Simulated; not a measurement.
# B3O: a trial structure relaxed, part 2 of 4

Aim: relax B3O from this start, Na3As type (P6_3/mmc, No. 194), and see where it ends.

DFT PBE, scalar-relativistic, plane waves, PAW. Earlier steps stand in the parts before.

## 3. Coarse relaxation


input.yaml

```yaml
crystal:
  lattice:
    - [3.4553507156, 0.0, 0.0]
    - [-1.7276753578, 2.9924214987, 0.0]
    - [0.0, 0.0, 6.0365830201]
  atoms:
    - { symbol: B, position: [0.0, 0.0, 0.25] }
    - { symbol: B, position: [0.0, 0.0, 0.75] }
    - { symbol: B, position: [0.3333333333, 0.6666666667, 0.5833] }
    - { symbol: B, position: [0.6666666667, 0.3333333333, 0.0833] }
    - { symbol: B, position: [0.3333333333, 0.6666666667, 0.9167] }
    - { symbol: B, position: [0.6666666667, 0.3333333333, 0.4167] }
    - { symbol: O, position: [0.3333333333, 0.6666666667, 0.25] }
    - { symbol: O, position: [0.6666666667, 0.3333333333, 0.75] }
basis:
  ecutwfc: 420
kpoints:
  mp_grid: { grid: [6, 6, 4] }
hamiltonian:
  xc: pbe
scf:
  occupations: { method: gaussian, width: 0.1 }
  lower_state_search: "off"
output:
  forces: true
  stress: true
  eigenvalues: true
relax:
  adjacent_minimum: "off"
  f_tol: 0.04
  max_steps: 70
  cell: { stress_tol: 0.4 }
```

Run with:

```sh
> dft run input.yaml --threads 1 --pin off --max-ram 2560MiB --backend cpu --events-out ev --progress --plain --runs-dir out
```

Standard output:

```text
Warning: RAYON_NUM_THREADS=1 ignored (pool sized by the plan → 1); use --threads N
Engine: dft, aarch64-unknown-linux-gnu
Pseudopotentials: kind: paw
Pseudopotential: B, paw, valence charge 3, recommended cutoff 420 eV (normal), B.paw
Pseudopotential: O, paw, valence charge 6, recommended cutoff 420 eV (normal), O.paw
Functional definition: PBE
  parameter kappa = 0.804
  parameter beta = 0.06672455060314922
  exchange = pbe_x(kappa = kappa, mu = beta*pi^2/3)
  correlation = pbe_c(beta = beta)
Crystal: 8 atoms, lattice volume = 62.417 Å³
Basis set: ecut = 420 eV, 1215 PW (Γ), exchange–correlation on 48×48×90 points (8 copies of the dense FFT grid, shifted against one another)
Bands: 23, of which v1, the nominal top of the filled ones, is band 15 counted from 1 (14 counted from 0)
Symmetry: 24 space group operations
Space group: P63/mmc (ITA 194), of the structure as read, at distance tolerance 4.0e-5 Å
k-points: 21 of 144
Non-local potential: B, projectors of the file, l = 0: 2, l = 1: 2, l = 2: 1
Non-local potential: O, projectors of the file, l = 0: 2, l = 1: 2, l = 2: 1
PAW form: soft (Blöchl's): semilocal exchange-correlation on the pseudo side does not see the compensation charge
PAW one-centre angular grid: B, 110 points (default); XC on 64 Gauss nodes
PAW one-centre angular grid: O, 110 points (default); XC on 64 Gauss nodes
Initial density: superposition of atomic densities (neutral atoms: chi_scale 0, normalization atom), corrected by the library's trained network
Initial wavefunctions: pseudopotential atomic-orbital guess
Functional: x = pbe(κ = 0.804, μ = 0.2195149727645171), c = pbe(β = 0.06672455060314922)
SCF iter   1: F=—  HF=-2048.264123 eV  |F-HF|=—  |Δ(HF+E_count)|=         —  Δρ=1.09e-2  dr2=1.06e-1  ethr=1.77e-3  ⟨swp⟩=4.0  Hψ=2008  notcnv=0
preconditioner: auto → Kerker (q_TF=auto, 2.415 Å⁻¹)  [metal: Δε(μ)=0.086 eV  Ē_g=10.102 eV  σ=0.100 eV  W_gap=0.44  n_scr=22 (ndim 8)  ℏωp=25.7 eV  f_vac=0.000  D(μ)=3.34/eV (n_scr^D=34)]
SCF iter   2: F=—  HF=-2048.248308 eV  |F-HF|=—  |Δ(HF+E_count)|=   1.58e-2  Δρ=5.75e-3  dr2=3.23e-2  ethr=3.53e-4  ⟨swp⟩=1.0  Hψ=651  notcnv=0  defer=4
SCF iter   3: F=—  HF=-2048.241286 eV  |F-HF|=—  |Δ(HF+E_count)|=   7.02e-3  Δρ=8.20e-4  dr2=3.74e-4  ethr=1.08e-4  ⟨swp⟩=2.4  Hψ=698  notcnv=0  defer=4
SCF iter   4: F=—  HF=-2048.241192 eV  |F-HF|=—  |Δ(HF+E_count)|=   9.48e-5  Δρ=1.97e-4  dr2=3.66e-5  ethr=1.25e-6  ⟨swp⟩=2.4  Hψ=772  notcnv=0  defer=4
SCF iter   5: F=—  HF=-2048.241222 eV  |F-HF|=—  |Δ(HF+E_count)|=   3.03e-5  Δρ=5.53e-5  dr2=2.43e-6  ethr=1.22e-7  ⟨swp⟩=2.5  Hψ=697  notcnv=0  defer=4
SCF iter   6: F=-2048.241221 eV  HF=-2048.241221 eV  |F-HF|=6.91e-9  |Δ(HF+E_count)|=   4.15e-7  Δρ=7.20e-6  dr2=3.13e-8  ethr=3.33e-10  ⟨swp⟩=6.4  Hψ=2096  notcnv=0
SCF 1 converged in 6 iterations: F = -2048.241221 eV  dr2 = 3.13e-8
relax step   1: F+E_penalty+E_count = -2048.24122139 eV  Δ(F+E_penalty+E_count) = +0.000e0 eV  max|allowed force component| = 1.279e-1 eV/Å  Δτ_max = 0.0000 Å  P = -4.049 GPa  Ω = 62.417 Å³  (6 SCF iters, dr2 threshold 1.00e-7 eV, accepted)
Crystal: 8 atoms, lattice volume = 61.396 Å³
Basis set: ecut = 420 eV, 1189 PW (Γ), exchange–correlation on 48×48×90 points (8 copies of the dense FFT grid, shifted against one another)
Initial density: handed on by an earlier stage of this run
Initial wavefunctions: those handed on with the density
iter 1 solved again at ethr=4.28e-5 eV; its pass at ethr=3.10e-3 eV (dr2=1.28e-2 eV) is discarded
SCF iter   1: F=—  HF=-2048.373821 eV  |F-HF|=—  |Δ(HF+E_count)|=         —  Δρ=5.17e-3  dr2=1.20e-2  ethr=4.28e-5  ⟨swp⟩=1.1  Hψ=2868  notcnv=0
preconditioner: auto → Kerker (q_TF=auto, 2.421 Å⁻¹)  [metal: Δε(μ)=0.087 eV  Ē_g=10.244 eV  σ=0.100 eV  W_gap=0.42  n_scr=22 (ndim 8)  ℏωp=26.0 eV  f_vac=0.000  D(μ)=4.95/eV (n_scr^D=54)]
SCF iter   2: F=—  HF=-2048.370997 eV  |F-HF|=—  |Δ(HF+E_count)|=   2.82e-3  Δρ=2.67e-3  dr2=3.73e-3  ethr=3.99e-5  ⟨swp⟩=1.0  Hψ=483  notcnv=0
SCF iter   3: F=—  HF=-2048.369676 eV  |F-HF|=—  |Δ(HF+E_count)|=   1.32e-3  Δρ=2.52e-4  dr2=3.10e-5  ethr=1.24e-5  ⟨swp⟩=2.6  Hψ=728  notcnv=0
SCF iter   4: F=—  HF=-2048.369712 eV  |F-HF|=—  |Δ(HF+E_count)|=   3.65e-5  Δρ=4.24e-5  dr2=8.29e-7  ethr=1.03e-7  ⟨swp⟩=2.2  Hψ=731  notcnv=0
iter 5 did not close the SCF: its close was put off for the readings that it lacked (scf_convergence_deferred on its scf_iter line)
SCF iter   5: F=-2048.369712 eV  HF=-2048.369712 eV  |F-HF|=1.22e-9  |Δ(HF+E_count)|=   1.32e-8  Δρ=5.44e-6  dr2=1.09e-8  ethr=2.76e-9  ⟨swp⟩=1.3  Hψ=559  notcnv=0
SCF iter   6: F=-2048.369712 eV  HF=-2048.369712 eV  |F-HF|=9.14e-11  |Δ(HF+E_count)|=  6.02e-10  Δρ=8.10e-7  dr2=3.34e-10  ethr=3.62e-11  ⟨swp⟩=1.0  Hψ=1408  notcnv=0
the search or the solves at the SCF's close seem to have found levels that the self-consistency loop had missed (the run counts 1). By its estimate they hold under 1e-12 electrons; where the run keeps them, the occupations were computed again with them
SCF 2 converged in 6 iterations: F = -2048.369712 eV  dr2 = 3.34e-10
relax step   2: F+E_penalty+E_count = -2048.36971223 eV  Δ(F+E_penalty+E_count) = -1.285e-1 eV  max|allowed force component| = 7.716e-2 eV/Å  Δτ_max = 0.0047 Å  P = -1.857 GPa  Ω = 61.396 Å³  energy of the carried Pulay correction = +3.268e-3 eV  (6 SCF iters, dr2 threshold 8.00e-7 eV, accepted)
Crystal: 8 atoms, lattice volume = 61.051 Å³
iter 1 solved again at ethr=1.16e-4 eV; its pass at ethr=3.10e-3 eV (dr2=3.48e-2 eV) is discarded
SCF iter   1: F=—  HF=-2048.530540 eV  |F-HF|=—  |Δ(HF+E_count)|=         —  Δρ=1.01e-2  dr2=3.66e-2  ethr=1.16e-4  ⟨swp⟩=1.0  Hψ=2811  notcnv=0
preconditioner: auto → Kerker (q_TF=auto, 2.424 Å⁻¹)  [metal: Δε(μ)=0.034 eV  Ē_g=10.317 eV  σ=0.100 eV  W_gap=0.19  n_scr=22 (ndim 8)  ℏωp=26.0 eV  f_vac=0.000  D(μ)=6.95/eV (n_scr^D=98)]
SCF iter   2: F=—  HF=-2048.522542 eV  |F-HF|=—  |Δ(HF+E_count)|=   8.00e-3  Δρ=4.56e-3  dr2=8.66e-3  ethr=1.16e-4  ⟨swp⟩=1.0  Hψ=483  notcnv=0
SCF iter   3: F=—  HF=-2048.519792 eV  |F-HF|=—  |Δ(HF+E_count)|=   2.75e-3  Δρ=4.33e-4  dr2=8.74e-5  ethr=2.89e-5  ⟨swp⟩=2.2  Hψ=763  notcnv=0
SCF iter   4: F=—  HF=-2048.519821 eV  |F-HF|=—  |Δ(HF+E_count)|=   2.89e-5  Δρ=8.56e-5  dr2=2.48e-6  ethr=2.91e-7  ⟨swp⟩=2.7  Hψ=744  notcnv=0
iter 5 did not close the SCF: its close was put off for the readings that it lacked (scf_convergence_deferred on its scf_iter line)
SCF iter   5: F=-2048.519821 eV  HF=-2048.519821 eV  |F-HF|=4.70e-9  |Δ(HF+E_count)|=   1.18e-7  Δρ=1.82e-5  dr2=1.05e-7  ethr=8.27e-9  ⟨swp⟩=1.3  Hψ=523  notcnv=0
SCF iter   6: F=-2048.519821 eV  HF=-2048.519821 eV  |F-HF|=3.99e-10  |Δ(HF+E_count)|=   1.15e-8  Δρ=1.93e-6  dr2=1.29e-9  ethr=3.50e-10  ⟨swp⟩=2.1  Hψ=1388  notcnv=0
SCF 3 converged in 6 iterations: F = -2048.519821 eV  dr2 = 1.29e-9
relax step   3: F+E_penalty+E_count = -2048.51982150 eV  Δ(F+E_penalty+E_count) = -1.501e-1 eV  max|allowed force component| = 1.279e-1 eV/Å  Δτ_max = 0.0015 Å  P = -0.706 GPa  Ω = 61.051 Å³  energy of the carried Pulay correction = +4.385e-3 eV  (6 SCF iters, dr2 threshold 8.00e-7 eV, accepted)
[... from here on, the SCF cycles and remarks between the steps are left out ...]
relax step   4: F+E_penalty+E_count = -2049.08911629 eV  Δ(F+E_penalty+E_count) = -5.693e-1 eV  max|allowed force component| = 1.292e-1 eV/Å  Δτ_max = 0.0002 Å  P = +2.159 GPa  Ω = 60.182 Å³  energy of the carried Pulay correction = +7.223e-3 eV  (6 SCF iters, dr2 threshold 8.00e-7 eV, accepted)
relax step   5: F+E_penalty+E_count = -2049.93068741 eV  Δ(F+E_penalty+E_count) = -8.416e-1 eV  max|allowed force component| = 6.583e-1 eV/Å  Δτ_max = 0.0026 Å  P = +3.595 GPa  Ω = 59.545 Å³  energy of the carried Pulay correction = +9.330e-3 eV  (6 SCF iters, dr2 threshold 8.00e-7 eV, accepted)
relax step   6: F+E_penalty+E_count = -2051.32970498 eV  Δ(F+E_penalty+E_count) = -1.399e0 eV  max|allowed force component| = 1.779e0 eV/Å  Δτ_max = 0.0064 Å  P = +2.467 GPa  Ω = 58.873 Å³  energy of the carried Pulay correction = +1.158e-2 eV  (6 SCF iters, dr2 threshold 8.00e-7 eV, accepted)
relax step   7: F+E_penalty+E_count = -2053.66240213 eV  Δ(F+E_penalty+E_count) = -2.333e0 eV  max|allowed force component| = 2.101e0 eV/Å  Δτ_max = 0.0211 Å  P = +3.756 GPa  Ω = 57.488 Å³  energy of the carried Pulay correction = +1.628e-2 eV  (6 SCF iters, dr2 threshold 8.00e-7 eV, accepted)
relax step   8: F+E_penalty+E_count = -2055.71792325 eV  Δ(F+E_penalty+E_count) = -2.056e0 eV  max|allowed force component| = 1.472e0 eV/Å  Δτ_max = 0.0271 Å  P = +18.723 GPa  Ω = 55.730 Å³  energy of the carried Pulay correction = +2.242e-2 eV  (6 SCF iters, dr2 threshold 8.00e-7 eV, accepted)
relax step   9: F+E_penalty+E_count = -2057.30332501 eV  Δ(F+E_penalty+E_count) = -1.585e0 eV  max|allowed force component| = 1.524e-1 eV/Å  Δτ_max = 0.0259 Å  P = +22.829 GPa  Ω = 58.177 Å³  energy of the carried Pulay correction = +1.393e-2 eV  (6 SCF iters, dr2 threshold 8.00e-7 eV, accepted)
relax step  10: F+E_penalty+E_count = -2058.12231861 eV  Δ(F+E_penalty+E_count) = -8.190e-1 eV  max|allowed force component| = 1.124e0 eV/Å  Δτ_max = 0.0114 Å  P = +11.496 GPa  Ω = 62.581 Å³  energy of the carried Pulay correction = -5.174e-4 eV  (6 SCF iters, dr2 threshold 8.00e-7 eV, accepted)
relax step  11: F+E_penalty+E_count = -2058.36741137 eV  Δ(F+E_penalty+E_count) = -2.451e-1 eV  max|allowed force component| = 1.361e-1 eV/Å  Δτ_max = 0.0158 Å  P = +0.588 GPa  Ω = 67.143 Å³  energy of the carried Pulay correction = -1.445e-2 eV  (6 SCF iters, dr2 threshold 8.00e-7 eV, accepted)
relax step  12: F+E_penalty+E_count = -2058.36689593 eV  Δ(F+E_penalty+E_count) = +5.154e-4 eV  max|allowed force component| = 1.397e-1 eV/Å  Δτ_max = 0.0006 Å  P = -1.264 GPa  Ω = 67.344 Å³  energy of the carried Pulay correction = -1.504e-2 eV  (6 SCF iters, dr2 threshold 8.00e-7 eV, accepted)
relax step  13: F+E_penalty+E_count = -2058.36917973 eV  Δ(F+E_penalty+E_count) = -2.284e-3 eV  max|allowed force component| = 1.000e-1 eV/Å  Δτ_max = 0.0023 Å  P = +0.736 GPa  Ω = 67.005 Å³  energy of the carried Pulay correction = -1.404e-2 eV  (6 SCF iters, dr2 threshold 8.00e-7 eV, accepted)
relax step  14: F+E_penalty+E_count = -2058.36939459 eV  Δ(F+E_penalty+E_count) = -2.149e-4 eV  max|allowed force component| = 1.396e-4 eV/Å  Δτ_max = 0.0010 Å  P = -0.010 GPa  Ω = 67.138 Å³  energy of the carried Pulay correction = -1.443e-2 eV  (6 SCF iters, dr2 threshold 8.00e-7 eV, accepted)
relax step  15: F+E_penalty+E_count = -2059.52046905 eV  Δ(F+E_penalty+E_count) = -1.151e0 eV  max|allowed force component| = 5.084e-2 eV/Å  Δτ_max = 0.0000 Å  P = +12.983 GPa  Ω = 67.138 Å³  stress off target by 1.98e1 GPa  SCF on the basis re-selected at this cell (its energy is not comparable with the rows above)  (6 SCF iters)
relax step  16: F+E_penalty+E_count = -2060.00564972 eV  Δ(F+E_penalty+E_count) = -4.852e-1 eV  max|allowed force component| = 1.427e-2 eV/Å  Δτ_max = 0.0041 Å  P = +7.119 GPa  Ω = 72.391 Å³  energy of the carried Pulay correction = -2.540e-2 eV  (6 SCF iters, dr2 threshold 8.00e-7 eV, accepted)
relax step  17: F+E_penalty+E_count = -2060.25927997 eV  Δ(F+E_penalty+E_count) = -2.536e-1 eV  max|allowed force component| = 4.545e-2 eV/Å  Δτ_max = 0.0032 Å  P = +2.629 GPa  Ω = 77.620 Å³  energy of the carried Pulay correction = -6.344e-2 eV  (6 SCF iters, dr2 threshold 8.00e-7 eV, accepted)
relax step  18: F+E_penalty+E_count = -2060.33275776 eV  Δ(F+E_penalty+E_count) = -7.348e-2 eV  max|allowed force component| = 1.046e-1 eV/Å  Δτ_max = 0.0009 Å  P = +0.919 GPa  Ω = 82.599 Å³  energy of the carried Pulay correction = -9.923e-2 eV  (6 SCF iters, dr2 threshold 8.00e-7 eV, accepted)
relax step  19: F+E_penalty+E_count = -2060.33020319 eV  Δ(F+E_penalty+E_count) = +2.555e-3 eV  max|allowed force component| = 2.763e-2 eV/Å  Δτ_max = 0.0011 Å  P = -0.003 GPa  Ω = 83.242 Å³  energy of the carried Pulay correction = -1.034e-1 eV  (5 SCF iters, dr2 threshold 8.00e-7 eV, accepted)
relax step  20: F+E_penalty+E_count = -2060.55779487 eV  Δ(F+E_penalty+E_count) = -2.276e-1 eV  max|allowed force component| = 2.961e-2 eV/Å  Δτ_max = 0.0000 Å  P = +2.415 GPa  Ω = 83.242 Å³  stress off target by 3.50e0 GPa  SCF on the basis re-selected at this cell (its energy is not comparable with the rows above)  (6 SCF iters)
relax step  21: F+E_penalty+E_count = -2060.61466346 eV  Δ(F+E_penalty+E_count) = -5.687e-2 eV  max|allowed force component| = 3.986e-2 eV/Å  Δτ_max = 0.0011 Å  P = +1.042 GPa  Ω = 88.229 Å³  energy of the carried Pulay correction = -1.935e-2 eV  (6 SCF iters, dr2 threshold 8.00e-7 eV, accepted)
relax step  22: F+E_penalty+E_count = -2060.60476150 eV  Δ(F+E_penalty+E_count) = +9.902e-3 eV  max|allowed force component| = 1.343e-1 eV/Å  Δτ_max = 0.0012 Å  P = -0.563 GPa  Ω = 91.644 Å³  energy of the carried Pulay correction = -3.733e-2 eV  (6 SCF iters, dr2 threshold 8.00e-7 eV, accepted)
relax step  23: F+E_penalty+E_count = -2060.60998138 eV  Δ(F+E_penalty+E_count) = -5.220e-3 eV  max|allowed force component| = 1.805e-2 eV/Å  Δτ_max = 0.0009 Å  P = +0.037 GPa  Ω = 90.918 Å³  energy of the carried Pulay correction = -3.318e-2 eV  (6 SCF iters, dr2 threshold 8.00e-7 eV, accepted)
iter 1 solved again at ethr=2.96e-7 eV; its pass at ethr=3.10e-3 eV (dr2=8.88e-5 eV) is discarded
SCF iter   1: F=—  HF=-2060.650189 eV  |F-HF|=—  |Δ(HF+E_count)|=         —  Δρ=8.54e-4  dr2=1.03e-4  ethr=2.96e-7  ⟨swp⟩=3.1  Hψ=3633  notcnv=0
preconditioner: auto → Resta (q_TF=auto, 2.268 Å⁻¹)  ε∞=5.0  [insulator: Δε(μ)=0.096 eV  Ē_g=9.970 eV  σ=0.100 eV  W_gap=0.50  n_scr=20 (ndim 8)  ℏωp=19.9 eV  f_vac=0.000  D(μ)=2.92/eV (n_scr^D=20)  ε∞_Penn≈5.0]
SCF iter   2: F=—  HF=-2060.650421 eV  |F-HF|=—  |Δ(HF+E_count)|=   2.32e-4  Δρ=4.08e-4  dr2=1.96e-5  ethr=2.96e-7  ⟨swp⟩=2.2  Hψ=744  notcnv=0
SCF iter   3: F=—  HF=-2060.650567 eV  |F-HF|=—  |Δ(HF+E_count)|=   1.46e-4  Δρ=7.46e-5  dr2=6.98e-7  ethr=6.54e-8  ⟨swp⟩=2.0  Hψ=797  notcnv=0
SCF iter   4: F=—  HF=-2060.650570 eV  |F-HF|=—  |Δ(HF+E_count)|=   2.46e-6  Δρ=5.42e-6  dr2=1.67e-8  ethr=2.33e-9  ⟨swp⟩=2.0  Hψ=800  notcnv=0
iter 5 did not close the SCF: its close was put off for the readings that it lacked (scf_convergence_deferred on its scf_iter line)
SCF iter   5: F=-2060.650570 eV  HF=-2060.650570 eV  |F-HF|=1.25e-10  |Δ(HF+E_count)|=   1.02e-8  Δρ=5.12e-7  dr2=2.02e-10  ethr=5.56e-11  ⟨swp⟩=2.0  Hψ=795  notcnv=0
SCF iter   6: F=-2060.650570 eV  HF=-2060.650570 eV  |F-HF|=5.00e-12  |Δ(HF+E_count)|=  1.44e-10  Δρ=7.37e-8  dr2=3.78e-12  ethr=1.00e-12  ⟨swp⟩=3.2  Hψ=2096  notcnv=0
SCF 24 converged in 6 iterations: F = -2060.650570 eV  dr2 = 3.78e-12
relax step  24: F+E_penalty+E_count = -2060.65056987 eV  Δ(F+E_penalty+E_count) = -4.059e-2 eV  max|allowed force component| = 1.708e-2 eV/Å  Δτ_max = 0.0000 Å  P = +0.183 GPa  Ω = 90.918 Å³  stress off target by 3.06e-1 GPa  SCF on the basis re-selected at this cell (its energy is not comparable with the rows above)  (6 SCF iters)
basis re-selected at this cell: Δ(F+E_penalty+E_count) = -4.059e-2 eV, ΔP = +0.146 GPa vs the last step (what re-selecting the basis moved, of the pressure what is left beyond the Pulay correction that the steps carried, after the strain that the cell walked since its last selection, with what the two solves' SCF thresholds leave and, on support functions, any second-order correction that the steps lacked; it is no measure of the basis error at this ecutwfc). This SCF's stress stands 3.06e-1 GPa from its target on what of the cell is left free (relax.cell.stress_tol is 4.00e-1 GPa) and its largest allowed force component is 1.71e-2 eV/Å (relax.f_tol is 4.00e-2 eV/Å): within both
SCF converged after 6 iterations
Free energy (F): -2060.650570 eV
Harris-Foulkes:  -2060.650570 eV  (|F-HF|=5.00e-12)
Internal energy: -2060.635964 eV  (E = F + TS)
E sigma→0 (E₀):  -2060.643267 eV
Entropy (-TS):   -0.014606 eV (-1.826 meV/atom)
Fermi energy:    4.773983 eV
--- Per-component energies (eV) ---
  E_band       = -120.960992
  E_kinetic    = 617.827372
  E_local      = -1314.025895  (includes V_loc(G=0)·N_el)
  E_nonlocal   = 174.511378
  E_hartree    = 444.099529
  E_xc         = -324.478286
  E_vxc        = -395.928767  (∫ρ·V_xc dr)
  E_paw        = -791.181220  (= ΣΔE_a)
  E_vpaw       = -91.549405  (= ΣTr[D̂ρ^β])
  E_aug_tail   = 0.005270  (compensation charges beyond the density's cutoff)
  E_ewald      = -867.394111
  E_smearing   = -0.014606  (= −TS)
  E_closure    = -0.000000  (closes the sum)
  Σ components = -2060.650570   (vs F -2060.650570, Δ=0.00e0)
--- Forces (eV/Å), atoms counted from 1 ---
  atom   1  B      0.00000000    -0.00000000     0.00000000
  atom   2  B      0.00000000     0.00000000    -0.00000000
  atom   3  B      0.00000000     0.00000000    -0.01708327
  atom   4  B     -0.00000000    -0.00000000    -0.01708327
  atom   5  B     -0.00000000     0.00000000     0.01708327
  atom   6  B     -0.00000000    -0.00000000     0.01708327
  atom   7  O      0.00000000    -0.00000000     0.00000000
  atom   8  O      0.00000000     0.00000000    -0.00000000
  max |Σ_I F_I| component: 1.73e-17 eV/Å
--- Stress (GPa, compression-positive) ---
        0.306207       0.000000       0.000000
       -0.000000       0.306207      -0.000000
        0.000000      -0.000000      -0.062629
  P = ⅓ Tr σ = 0.1833 GPa (1.833 kbar)
--- Band table (eV; the first three rows and the last of 21) ---
  k-point 0: bands = ["-18.8364", "-18.6331", "-8.0250", "-7.6881", "-4.6305", "-3.2999", "-3.2999", "-2.7607", "-2.3712", "-2.3712", "-1.7866", "2.0397", "3.5934", "3.5934", "5.8088", "6.0631", "6.0631", "7.8963", "7.8963", "8.5389", "8.5389", "9.9794", "9.9794"]
  k-point 1: bands = ["-18.7981", "-18.6539", "-8.0835", "-7.8698", "-4.1631", "-2.9978", "-2.9978", "-2.7817", "-2.2688", "-2.2688", "-1.5413", "0.6418", "3.3484", "3.3484", "4.6102", "4.6102", "6.2642", "6.2642", "8.0134", "8.6882", "8.6882", "10.7672", "11.1179"]
  k-point 2: bands = ["-18.7171", "-18.7171", "-8.0855", "-8.0855", "-3.2480", "-3.2480", "-2.4079", "-2.4079", "-2.4079", "-2.4079", "-0.8240", "-0.8240", "3.2001", "3.2001", "3.2001", "3.2001", "6.9225", "6.9225", "6.9225", "6.9225", "10.3162", "10.3162", "11.9385"]
  k-point 20: bands = ["-18.7128", "-18.7128", "-8.0869", "-8.0869", "-3.3640", "-3.3640", "-3.0390", "-3.0390", "-1.7507", "-1.7507", "-0.8769", "-0.8769", "2.5927", "2.5927", "4.4968", "4.4968", "6.4290", "6.4290", "7.7089", "7.7089", "10.8740", "10.8740", "11.9179"]
--- Relaxed structure (21 steps of the walk, 21 accepted, 3 SCFs on fresh bases) ---
  F+E_penalty+E_count = -2060.65056987 eV   max|allowed force component| = 1.708e-2 eV/Å   (the final SCF, on the basis selected at the relaxed cell)
  cell:  # Å, volume = 90.9181 Å³
    - [5.121785819464078, -2.236845546628564e-33, -9.285801890483327e-18]
    - [-2.560892909732039, 4.4355966323987905, 4.642900945241661e-18]
    - [-1.6222525188826624e-17, -4.787084892968198e-33, 4.001996846581334]
  atoms:
    - { symbol: B, position: [4.140749380432557e-33, 4.9849024540430715e-33, 0.24999999999999997] }
    - { symbol: B, position: [-3.0814879110195774e-33, -4.89171417603729e-33, 0.7499999999999999] }
    - { symbol: B, position: [0.33333333333333337, 0.6666666666666667, 0.56704022586725] }
    - { symbol: B, position: [0.6666666666666667, 0.33333333333333337, 0.06704022586724998] }
    - { symbol: B, position: [0.33333333333333337, 0.6666666666666667, 0.93295977413275] }
    - { symbol: B, position: [0.6666666666666667, 0.33333333333333337, 0.4329597741327499] }
    - { symbol: O, position: [0.33333333333333337, 0.6666666666666667, 0.24999999999999997] }
    - { symbol: O, position: [0.6666666666666667, 0.33333333333333337, 0.7499999999999999] }
```

Wall time 54 s (1 thread of Arm Neoverse V1, shared host); peak memory 0.34 GiB.

Relaxation path:

| step | energy from step 1 (eV/cell) | largest force component (eV/Å) | pressure (GPa) | volume (Å³) |
| --- | --- | --- | --- | --- |
| 1 | 0.0000 | 0.1279 | -4.05 | 62.42 |
| 2 | -0.1285 | 0.0772 | -1.86 | 61.40 |
| 3 | -0.2786 | 0.1279 | -0.71 | 61.05 |
| 4 | -0.8479 | 0.1292 | 2.16 | 60.18 |
| 5 | -1.6895 | 0.6583 | 3.59 | 59.54 |
| 6 | -3.0885 | 1.7793 | 2.47 | 58.87 |
| 7 | -5.4212 | 2.1015 | 3.76 | 57.49 |
| 8 | -7.4767 | 1.4719 | 18.72 | 55.73 |
| 9 | -9.0621 | 0.1524 | 22.83 | 58.18 |
| 10 | -9.8811 | 1.1243 | 11.50 | 62.58 |
| 11 | -10.1262 | 0.1361 | 0.59 | 67.14 |
| 12 | -10.1257 | 0.1397 | -1.26 | 67.34 |
| 13 | -10.1280 | 0.1000 | 0.74 | 67.00 |
| 14 | -10.1282 | 0.0001 | -0.01 | 67.14 |
| 15 | -11.2792 | 0.0508 | 12.98 | 67.14 |
| 16 | -11.7644 | 0.0143 | 7.12 | 72.39 |
| 17 | -12.0181 | 0.0454 | 2.63 | 77.62 |
| 18 | -12.0915 | 0.1046 | 0.92 | 82.60 |
| 19 | -12.0890 | 0.0276 | 0.00 | 83.24 |
| 20 | -12.3166 | 0.0296 | 2.41 | 83.24 |
| 21 | -12.3734 | 0.0399 | 1.04 | 88.23 |
| 22 | -12.3635 | 0.1343 | -0.56 | 91.64 |
| 23 | -12.3688 | 0.0181 | 0.04 | 90.92 |
| 24 | -12.4093 | 0.0171 | 0.18 | 90.92 |

Step 1 is the start. Steps 15, 20, 24 each repeat the geometry before them on a plane-wave basis chosen anew, so the energy can jump there without any move. The walk judges its steps with a correction for the finite basis (Pulay term) that this column leaves out, so accepted steps can climb here and lower ones be refused.

|  | before | after | change |
| --- | --- | --- | --- |
| a (Å) | 3.455 | 5.122 | +48.2 % |
| b (Å) | 3.455 | 5.122 | +48.2 % |
| c (Å) | 6.037 | 4.002 | -33.7 % |
| volume (Å³/atom) | 7.80 | 11.36 | +45.7 % |
| shortest distance (Å) | 1.995 | 1.269 | -36.4 % |
| space group (0.01 Å) | P6_3/mmc | P6_3/mmc | same |

The end holds layers, chains or molecules that no bond joins, and this functional has no dispersion term, so the space between them comes out too large.

The run keeps the 24 symmetry operations of the start, so it could not have lowered the symmetry.

[end of part 2 of 4]
